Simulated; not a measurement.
# BeSnP2 (II-IV-V2 ordering on zincblende lattice): Wannier inputs, tried as typed, part 2 of 2

Which of these Wannier inputs for BeSnP2 (II-IV-V2 ordering on zincblende lattice) end well? Each is run as it stands.

Plane waves, PAW; the settings change from run to run, as each input shows; no spin-orbit coupling unless a run is so named. The steps go on from the part before.

### 4 Run 3

Contents of input.yaml:

```yaml
crystal:
  lattice:
    - [3.8603581535, 0.0, 0.0]
    - [0.0, 3.8603581535, 0.0]
    - [0.0, 0.0, 5.3845528571]
  atoms:
    - { symbol: Be, position: [0.0, 0.0, 0.0] }
    - { symbol: P, position: [0.0, 0.5, 0.2043383486] }
    - { symbol: Sn, position: [0.5, 0.5, 0.5] }
    - { symbol: P, position: [0.5, 0.0, 0.7956616514] }
kpoints:
  mp_grid: { grid: [6, 6, 4] }
  band_path:
    path:
      - [[0.0, 0.0, 0.0], [-1.634421418478e-51, 0.5, -9.497080833923e-34], [0.5, 0.5, -3.588217021718e-19], [0.0, 0.0, 0.0], [-7.73708319617e-36, -4.974429192413e-50, 0.5], [-7.73708319617e-36, 0.5, 0.5], [0.5, 0.5, 0.5], [-7.73708319617e-36, -4.974429192413e-50, 0.5]]
      - [[-1.634421418478e-51, 0.5, -9.497080833923e-34], [-7.73708319617e-36, 0.5, 0.5]]
      - [[0.5, 0.5, -3.588217021718e-19], [0.5, 0.5, 0.5]]
    npoints: 10
hamiltonian:
  xc: pbe
scf:
  occupations: { method: fixed }
  n_extra_bands: 16
output:
  forces: false
  stress: false
  eigenvalues: true
  wannier:
    kmesh: [4, 4, 4]
    projections:
      - { species: P, l: s, shell: 3 }
      - { species: P, l: p, shell: 3 }
      - { species: Sn, l: s, shell: 5 }
      - { species: Sn, l: p, shell: 5 }
      - { species: Be, l: s, shell: 2 }
      - { species: Be, l: p, shell: 2 }
    minimise: true
    write_hr: true
    conv_tol: 1.0e-08
    max_iter: 1000
    disentanglement: { window: [6.59, 7.14] }
```

Run with:

```sh
$ dft run input.yaml --threads 4 --pin off --max-ram 3686MiB --backend cpu --events-out ev --progress --plain --runs-dir out
```

The program printed:

```text
Warning: RAYON_NUM_THREADS=4 ignored (pool sized by the plan → 4); use --threads N
Be: the file doesn't list 2p, so it is added from the neutral free atom; the dataset's partial waves leave at most 6.5e-4 of an orbital's norm unspanned inside its sphere
scf.n_extra_bands = 16 over 13 filled bands (N_el = 26.0): the run solves 29 bands
Engine: dft, aarch64-unknown-linux-gnu
Pseudopotentials: kind: paw
Pseudopotential: Be, paw, valence charge 2, recommended cutoff 420 eV (normal), Be.paw
Pseudopotential: P, paw, valence charge 5, recommended cutoff 420 eV (normal), P.paw
Pseudopotential: Sn, paw, valence charge 14, recommended cutoff 420 eV (normal), Sn.paw
Functional definition: PBE
  parameter kappa = 0.804
  parameter beta = 0.06672455060314922
  exchange = pbe_x(kappa = kappa, mu = beta*pi^2/3)
  correlation = pbe_c(beta = beta)
Crystal: 4 atoms, lattice volume = 80.243 Å³
Basis set: ecut = 420 eV, 1545 PW (Γ)
Bands: 29, of which v1, the nominal top of the filled ones, is band 13 counted from 1 (12 counted from 0)
Symmetry: 8 space group operations
Space group: P-4m2 (ITA 115), of the structure as read, at distance tolerance 4.3e-5 Å
k-points: 30 of 144 (time reversal used)
Non-local potential: Be, projectors of the file, l = 0: 2, l = 1: 2, l = 2: 1
Non-local potential: P, projectors of the file, l = 0: 2, l = 1: 2, l = 2: 2
Non-local potential: Sn, projectors of the file, l = 0: 2, l = 1: 2, l = 2: 2, l = 3: 2
PAW form: soft (Blöchl's): semilocal exchange-correlation on the pseudo side does not see the compensation charge
PAW one-centre angular grid: Be, 110 points (default); XC on 64 Gauss nodes
PAW one-centre angular grid: P, 110 points (default); XC on 64 Gauss nodes
PAW one-centre angular grid: Sn, 590 points (default); XC on 64 Gauss nodes
Initial density: superposition of atomic densities (neutral atoms: chi_scale 0, normalization atom), corrected by the library's trained network
Initial wavefunctions: pseudopotential atomic-orbital guess
Functional: x = pbe(κ = 0.804, μ = 0.2195149727645171), c = pbe(β = 0.06672455060314922)
SCF iter   1: F=—  HF=-7629.220728 eV  |F-HF|=—  |Δ(HF+E_count)|=         —  Δρ=1.13e-3  dr2=1.14e-3  ethr=1.77e-3  ⟨swp⟩=5.4  Hψ=3683  notcnv=0  defer=410
preconditioner: auto → none  [insulator: Δε(μ)=0.536 eV  Ē_g=13.384 eV  n_scr=14 (ndim 8)  ℏωp=16.6 eV  f_vac=0.000  ε∞_Penn≈2.5]
SCF iter   2: F=—  HF=-7629.220069 eV  |F-HF|=—  |Δ(HF+E_count)|=   6.59e-4  Δρ=7.94e-4  dr2=7.22e-4  ethr=4.37e-6  ⟨swp⟩=3.0  Hψ=1692  notcnv=0  defer=417
SCF iter   3: F=—  HF=-7629.219947 eV  |F-HF|=—  |Δ(HF+E_count)|=   1.22e-4  Δρ=4.36e-4  dr2=1.26e-4  ethr=2.78e-6  ⟨swp⟩=2.1  Hψ=741  notcnv=0  defer=416
SCF iter   4: F=—  HF=-7629.220047 eV  |F-HF|=—  |Δ(HF+E_count)|=   1.00e-4  Δρ=1.74e-4  dr2=6.70e-5  ethr=4.83e-7  ⟨swp⟩=2.0  Hψ=878  notcnv=0  defer=411
SCF iter   5: F=—  HF=-7629.220042 eV  |F-HF|=—  |Δ(HF+E_count)|=   5.39e-6  Δρ=1.11e-4  dr2=1.76e-5  ethr=2.58e-7  ⟨swp⟩=2.1  Hψ=792  notcnv=0  defer=401
SCF iter   6: F=—  HF=-7629.220037 eV  |F-HF|=—  |Δ(HF+E_count)|=   5.48e-6  Δρ=4.41e-5  dr2=2.24e-6  ethr=6.77e-8  ⟨swp⟩=2.4  Hψ=725  notcnv=0  defer=401
SCF iter   7: F=—  HF=-7629.220036 eV  |F-HF|=—  |Δ(HF+E_count)|=   5.94e-7  Δρ=1.32e-5  dr2=2.41e-7  ethr=8.62e-9  ⟨swp⟩=2.6  Hψ=921  notcnv=0  defer=401
SCF iter   8: F=-7629.220036 eV  HF=-7629.220036 eV  |F-HF|=6.19e-9  |Δ(HF+E_count)|=   7.37e-8  Δρ=2.77e-6  dr2=7.62e-9  ethr=3.85e-10  ⟨swp⟩=11.1  Hψ=6094  notcnv=0
SCF 1 converged in 8 iterations: F = -7629.220036 eV  dr2 = 7.62e-9
NSCF: frozen V_eff on 93 k-points
NSCF: frozen V_eff on 21 k-points
the Wannier pass solved 21 of the 64 points of its mesh, and has the states at the others by symmetry: states obtained by the crystal's operations at points that were solved too leave a residual of 4.38e-13 eV (read by the count's bands and the next), within 8.33e-6 eV
SCF converged after 8 iterations
Free energy (F): -7629.220036 eV
Harris-Foulkes:  -7629.220036 eV  (|F-HF|=6.19e-9)
Internal energy: -7629.220036 eV  (E = F + TS)
E sigma→0 (E₀):  -7629.220036 eV
Fermi energy:    7.087275 eV
--- Per-component energies (eV) ---
  E_band       = -110.678207
  E_kinetic    = 346.668987
  E_local      = -1372.823011  (includes V_loc(G=0)·N_el)
  E_nonlocal   = 41.263763
  E_hartree    = 744.093403
  E_xc         = -523.670783
  E_vxc        = -236.524180  (∫ρ·V_xc dr)
  E_paw        = -5338.199114  (= ΣΔE_a)
  E_vpaw       = -377.447912  (= ΣTr[D̂ρ^β])
  E_aug_tail   = 0.000005  (compensation charges beyond the density's cutoff)
  E_ewald      = -1526.553285
  E_smearing   = -0.000000  (= −TS)
  E_closure    = 0.000000  (closes the sum)
  Σ components = -7629.220036   (vs F -7629.220036, Δ=0.00e0)
--- Band table (eV; the first three rows and the last of 30) ---
  k-point 0: bands = ["-14.3630", "-14.3058", "-14.3058", "-14.2685", "-14.2525", "-5.3500", "-2.4785", "0.6616", "4.2193", "4.2193", "6.6373", "7.0873", "7.0873", "8.3633", "8.9001", "10.1737", "10.5639", "10.5639", "10.7807", "16.4315", "16.4891", "16.6575", "17.0120", "17.0120", "18.8729", "19.0627", "19.0627", "19.3735", "20.2644"]
  k-point 1: bands = ["-14.3631", "-14.3060", "-14.3060", "-14.2678", "-14.2525", "-5.1051", "-3.1976", "1.6054", "4.4828", "4.4828", "5.6023", "6.3817", "6.3817", "8.4339", "9.8046", "10.2369", "10.8908", "11.5012", "11.5012", "14.6178", "15.7452", "15.7452", "16.8208", "17.3944", "18.4212", "18.8711", "19.5100", "19.5100", "19.9545"]
  k-point 2: bands = ["-14.3631", "-14.3062", "-14.3062", "-14.2671", "-14.2525", "-4.5947", "-4.0471", "2.8117", "4.3626", "5.0852", "5.0852", "5.4540", "5.4540", "9.1492", "9.2105", "10.9055", "11.4050", "12.7813", "12.7813", "13.1410", "14.3009", "14.3009", "17.0588", "17.3146", "18.3639", "18.9013", "20.3608", "20.9212", "21.1172"]
  k-point 29: bands = ["-14.3344", "-14.3344", "-14.2792", "-14.2748", "-14.2437", "-2.4956", "-2.4956", "-0.3014", "2.6180", "2.6434", "3.4598", "3.4598", "4.2793", "11.1369", "11.4871", "11.4871", "12.5741", "13.1445", "13.1445", "13.2599", "14.0890", "17.9361", "17.9361", "18.0377", "18.5915", "20.2745", "20.2745", "20.9716", "21.0222"]
Error: output.wannier: at mesh point 0 (counted from 0) output.wannier.disentanglement.window holds 3 states for 16 functions, beside 0 of inner shells that are left out. Raise the window's top, and output.wannier.disentanglement.top_band where it is typed. No Wannier file is written
```

It took 5 s on 4 threads of Arm Neoverse V2, shared host; peak memory 0.41 GiB.

**Diagnosis.** It ended in an error. The outer window holds fewer states than functions. Cure: widen it.

### 5 How the runs ended

The summary covers parts 1 to 2.

```tsv
run	settings	ended	fault	time
1	r2SCAN, 8 functions, 4×4×4, window -3.04 to 19.71 eV, frozen -0.04 to 8.51 eV	stopped by an error	some combination of the trial orbitals has almost no weight, at one k point, in the states chosen from the window	11 s
2	HSE06, 8 functions, 4×4×4, window -3.32 to 19.88 eV, frozen -0.32 to 8.68 eV	stopped by an error	some combination of the trial orbitals has almost no weight, at one k point, in the states chosen from the window	2.8 min
3	PBE, 16 functions, 4×4×4, window 6.59 to 7.14 eV	stopped by an error	the outer window holds fewer states than functions	5 s
```

In words: 3 stopped by an error. No run passed without a fault or warning, so no result is quoted.
